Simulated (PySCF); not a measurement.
**GeHBr (SMILES [GeH][Br]) at CISD/STO-6G**

Aim: the energy change on altering one bond length of GeHBr at CISD/STO-6G, from 2 runs. 

Program for the calculation: PySCF 2.14.0.

12 further runs of the same task are left out: 3 that didn't finish, 9 set aside as unsound or not needed.

### Step 1. The system as given

The species is GeHBr (3 atoms), meant as a singlet with charge 0. SMILES: `[GeH][Br]`. The coordinates come from a PBE0-D4/def2-TZVP relaxation.

Bond lengths: Ge1–Br2 2.339 Å, Ge1–H3 1.598 Å. Angles: Br2–Ge1–H3 93.3°.

### Step 2. A single-point energy at CISD/STO-6G

job.py reads:

```python
from pyscf import gto, scf, ci

molecule = gto.M(
    atom=[
    ('Ge', (0.359400, -0.859900, 0.094000)),
    ('Br', (0.673600, 1.417200, 0.525900)),
    ('H', (-1.044000, -0.622200, -0.633200)),
],
    max_memory=1860,
    spin=0,
    basis='sto-6g',
    verbose=3,
)

hf = scf.RHF(molecule)
hf.conv_tol = 1e-10
hf.kernel()
if not hf.converged:
    hf = hf.newton().run(hf.mo_coeff, hf.mo_occ)

cisd = ci.CISD(hf, frozen=18)
cisd.kernel()
etot = cisd.e_tot
print('Final energy', etot)
```

The run is started by

```
$ OMP_NUM_THREADS=1 python job.py
```

The log of the run:

```text
converged SCF energy = -4624.48119047707
E(RCISD) = -4624.531535011225  E_corr = -0.05034453414971355
Final energy -4624.531535011225
```

It took 2.2 s on 1 thread of Arm Neoverse V1, shared host; peak memory 0.11 GiB.

### Step 3. The distorted shape

input.py reads:

```python
from pyscf import gto, scf, ci

mol = gto.M(
    atom=[
    ('Ge', (0.202306, -1.998404, -0.121941)),
    ('Br', (0.673600, 1.417200, 0.525900)),
    ('H', (-1.201094, -1.760704, -0.849141)),
],
    max_memory=1860,
    verbose=3,
    basis='sto-6g',
)

mf = scf.RHF(mol)
mf.conv_tol = 1e-10
mf.kernel()
if not mf.converged:
    mf = mf.newton().run(mf.mo_coeff, mf.mo_occ)

cisd = ci.CISD(mf, frozen=18)
cisd.kernel()
etot = cisd.e_tot
print('E = %.10f Eh' % etot)
```

The run is started by

```
$ OMP_NUM_THREADS=1 python input.py
```

The log of the run:

```text
converged SCF energy = -4624.31263018054
E(RCISD) = -4624.394131888452  E_corr = -0.08150170790796862
E = -4624.3941318885 Eh
```

Wall time 2 s (1 thread of Arm Neoverse V1, shared host); peak memory 0.11 GiB.

### Step 4. What came out

At CISD/STO-6G, 18 core orbitals frozen:

```
                                                           quantity           value
                                          first shape: total energy  -4624.53154 Eh
                  first shape: dipole moment (Hartree–Fock density)          2.22 D
                   first shape: HOMO energy (Hartree–Fock orbitals)        -6.66 eV
                   first shape: LUMO energy (Hartree–Fock orbitals)         3.82 eV
                 first shape: HOMO–LUMO gap (Hartree–Fock orbitals)        10.48 eV
          first shape: correlation energy (18 core orbitals frozen)       -50.3 mEh
                                      distorted shape: total energy  -4624.39413 Eh
              distorted shape: dipole moment (Hartree–Fock density)          7.99 D
               distorted shape: HOMO energy (Hartree–Fock orbitals)        -4.74 eV
               distorted shape: LUMO energy (Hartree–Fock orbitals)         2.19 eV
             distorted shape: HOMO–LUMO gap (Hartree–Fock orbitals)         6.92 eV
      distorted shape: correlation energy (18 core orbitals frozen)       -81.5 mEh
energy change with the Ge1–Br2 bond stretched from 2.339 to 3.508 Å        3.739 eV
```

One bond (distorted shape) is far stretched, which a spin-restricted single reference describes badly; a broken-symmetry solution may lie lower. With the Ge1–Br2 bond stretched from 2.339 to 3.508 Å the energy rises by 3.74 eV (361 kJ/mol). The first shape isn't relaxed at this level, so the change isn't measured from a minimum. A restricted reference can't describe the breaking bond well at this length. The minimal basis adds a large error of its own. Mulliken charges (distorted shape) of the mean-field density run from -0.50 on Br2 to +0.64 on Ge1.
